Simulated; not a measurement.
**MP2/STO-3G run of SeF2 (SMILES F[Se]F)**

What is the electronic atomisation energy of SeF2 at MP2/STO-3G? 

The calculation is run with an electronic-structure code.

41 further runs of the same task are left out: 11 that didn't finish, 30 set aside as unsound or not needed.

## (1) The structure to begin with

The species is SeF2 (3 atoms), meant as a singlet with charge 0. As SMILES, `F[Se]F`. The shape comes from GFN2-xTB, which is rough for such elements, and wasn't checked as a minimum.

Bond lengths: Se1–F2 1.794 Å, Se1–F3 1.792 Å. Angles: F2–Se1–F3 94.7°.

## (2) The energy at MP2/STO-3G

The input, input.yaml:

```yaml
crystal:
  periodic: [false, false, false]
  atoms:
    - {symbol: Se, position_ang: [0.004560, -0.007890, -0.809500]}
    - {symbol: F, position_ang: [1.316670, -0.018700, 0.413670]}
    - {symbol: F, position_ang: [-1.321230, 0.026590, 0.395840]}
basis:
  gaussian: {orbitals: STO-3G}
correlation: {method: mp2, frozen_orbitals: {F: 1, Se: 9}}
accuracy: high
```

Command:

```
$ dft run input.yaml --threads 1 --pin off --max-ram 2610MiB --events-out events.jsonl --progress --plain --runs-dir runs
```

Log:

```text
Warning: RAYON_NUM_THREADS=1 ignored (pool sized by the plan → 1); use --threads N
Functional definition: HF
  name "HF"
  exchange = exact_x
  correlation = 0
419 factors; integrals over basis functions are off by at most 4.7e-8 eV
mean field evaluation 1: about -69918.8020 eV, gradient 1.8e1 eV
mean field evaluation 2: about -69918.9244 eV, gradient 1.8e1 eV
mean field evaluation 4: about -69920.8866 eV, gradient 1.2e0 eV
mean field evaluation 8: about -69920.8972 eV, gradient 6.5e-6 eV
mean field -69920.89723707 eV, -2569.5455793758 hartree, gradient 6.8e-8 eV, S^2 0.000000; 0 other end points of the search recorded, 0 dependent functions left out
11 core orbitals not correlated: weight in the atoms' cores, before any rotation towards them, 1.000 or more for the frozen orbitals, at most 0.000 for the correlated occupied ones
reference -69920.89723707 eV, -2569.5455793758 hartree; 15, 15 occupied and 2, 2 virtual orbitals, 419 factors
second order -1.67446024 eV of doubles, -0.00000000 eV of singles
Total energy: -69922.57169731 eV, -2569.6071146547 hartree
```

Run time: 0.22 s. Hardware: 1 thread of Arm Neoverse V1, shared host.

## (3) The F atom

The input, job.yaml:

```yaml
basis:
  gaussian:
    orbitals: STO-3G
crystal:
  periodic: [false, false, false]
  atoms:
    - {symbol: F, position_ang: [0.000000, 0.000000, 0.000000]}
magnetization:
  spin_polarized: true
  initial_magnetization: 1
correlation:
  method: mp2
  frozen_orbitals: {F: 1}
accuracy: high
```

Run the same way, it converges to -97.98651 Eh (log not shown).

## (4) The Se atom

The input, molecule.yaml:

```yaml
crystal:
  periodic: [false, false, false]
  atoms:
    - {symbol: Se, position_ang: [0.000000, 0.000000, 0.000000]}
basis:
  gaussian:
    orbitals: STO-3G
magnetization:
  spin_polarized: true
  initial_magnetization: 2
correlation:
  method: mp2
  frozen_orbitals: {Se: 9}
accuracy: high
```

Run the same way, it converges to -2373.52735 Eh (log not shown).

## (5) Summary of results

Level: MP2/STO-3G, 11 core orbitals frozen.

| quantity | value |
| --- | --- |
| molecule: total energy | -2569.60711 Eh |
| molecule: correlation energy (11 core orbitals frozen) | -61.5 mEh |
| F atom: total energy | -97.98651 Eh |
| F atom: correlation energy (1 core orbital frozen) | 0.0 mEh |
| F atom: ⟨S²⟩ of the reference determinant | 0.750 |
| Se atom: total energy | -2373.52735 Eh |
| Se atom: correlation energy (9 core orbitals frozen) | 0.0 mEh |
| Se atom: ⟨S²⟩ of the reference determinant | 2.000 |
| electronic atomisation energy | 2.905 eV |

What this shows: Taking the molecule apart into free atoms costs 2.90 eV (67 kcal/mol), before zero-point energy and without spin-orbit coupling. In a minimal basis such a difference can be off by several eV, whatever the method.
